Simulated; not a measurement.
# MoIr4: from a guess to a relaxed structure

The task: take a trial cell of MoIr4 to zero force and stress.

Method: DFT PBE, scalar-relativistic, plane waves, PAW.

### Step 1. The starting structure

Symmetry: Pm-3m, No. 221, cubic system. The conventional cell has a = 4.451 Å, b = 4.451 Å, c = 4.451 Å, α = 90.00°, β = 90.00°, γ = 90.00°. Mo (site symmetry m-3m) has 12 Ir at 3.15 Å as nearest neighbours. Ir (site symmetry 4/mmm) has 2 Ir at 2.23 Å as nearest neighbours. Around Ir (site symmetry m-3m) lie 6 Ir at 2.23 Å.

Coordinates:

```xyz
5
Lattice="4.4510 0.0000 0.0000 0.0000 4.4510 0.0000 0.0000 0.0000 4.4510" Properties=species:S:1:pos:R:3 pbc="T T T"
Mo    0.0000    0.0000    0.0000
Ir    0.0000    2.2255    2.2255
Ir    2.2255    0.0000    2.2255
Ir    2.2255    2.2255    0.0000
Ir    2.2255    2.2255    2.2255
```

A structure generator made this guess: random cell by space group and Wyckoff sites (Pm-3m, No. 221). Its size is a rough estimate.

### Step 2. The guess as it stands, on a coarse mesh

File input.yaml:

```yaml
crystal:
  lattice:
    - [4.45102093, 0.0, 0.0]
    - [0.0, 4.45102093, 0.0]
    - [0.0, 0.0, 4.45102093]
  atoms:
    - { symbol: Mo, position: [0.0, 0.0, 0.0] }
    - { symbol: Ir, position: [0.0, 0.5, 0.5] }
    - { symbol: Ir, position: [0.5, 0.0, 0.5] }
    - { symbol: Ir, position: [0.5, 0.5, 0.0] }
    - { symbol: Ir, position: [0.5, 0.5, 0.5] }
basis:
  ecutwfc: 420
kpoints:
  mp_grid: { grid: [4, 4, 4] }
hamiltonian:
  xc: pbe
scf:
  occupations: { method: gaussian, width: 0.1 }
  lower_state_search: "off"
output:
  forces: true
  stress: true
  eigenvalues: true
```

The run is started by

```sh
dft run input.yaml --threads 1 --pin off --max-ram 2560MiB --backend cpu --events-out ev --progress --plain --runs-dir out
```

Log, shortened:

```text
Warning: RAYON_NUM_THREADS=1 ignored (pool sized by the plan → 1); use --threads N
[...]
Pseudopotentials: kind: paw
Pseudopotential: Mo, paw, valence charge 14, recommended cutoff 420 eV (normal), Mo.paw
Pseudopotential: Ir, paw, valence charge 17, recommended cutoff 420 eV (normal), Ir.paw
Functional definition: PBE
[...]
Crystal: 5 atoms, lattice volume = 88.182 Å³
Basis set: ecut = 420 eV, 1743 PW (Γ), exchange–correlation on 60×60×60 points (8 copies of the dense FFT grid, shifted against one another)
Bands: 50, of which v1, the nominal top of the filled ones, is band 41 counted from 1 (40 counted from 0)
Symmetry: 48 space group operations
Space group: Pm-3m (ITA 221), of the structure as read, at distance tolerance 4.5e-5 Å
[...]
SCF converged after 7 iterations
Free energy (F): -52684.925714 eV
[...]
E sigma→0 (E₀):  -52684.900071 eV
Entropy (-TS):   -0.051286 eV (-10.257 meV/atom)
Fermi energy:    19.602422 eV
[...]
--- Forces (eV/Å), atoms counted from 1 ---
  atom   1  Mo    -0.00000000     0.00000000    -0.00000000
  atom   2  Ir     0.00000000     0.00000000     0.00000000
  atom   3  Ir     0.00000000    -0.00000000     0.00000000
  atom   4  Ir     0.00000000    -0.00000000     0.00000000
  atom   5  Ir     0.00000000    -0.00000000    -0.00000000
[...]
--- Stress (GPa, compression-positive) ---
       35.413139      -0.000000      -0.000000
        0.000000      35.413139       0.000000
        0.000000       0.000000      35.413139
  P = ⅓ Tr σ = 35.4131 GPa (354.131 kbar)
--- Band table (eV; the first three rows and the last of 10) ---
[...]
```

It took 1.7 s on 1 thread of Arm Neoverse V2, shared host; peak memory 0.34 GiB.

The probe gives pressure 35.4 GPa, largest force 0.00 eV/Å, gap on this mesh none (metal). A guess like this is first relaxed loosely on the coarse mesh.

(Continued in part 2 of 3.)
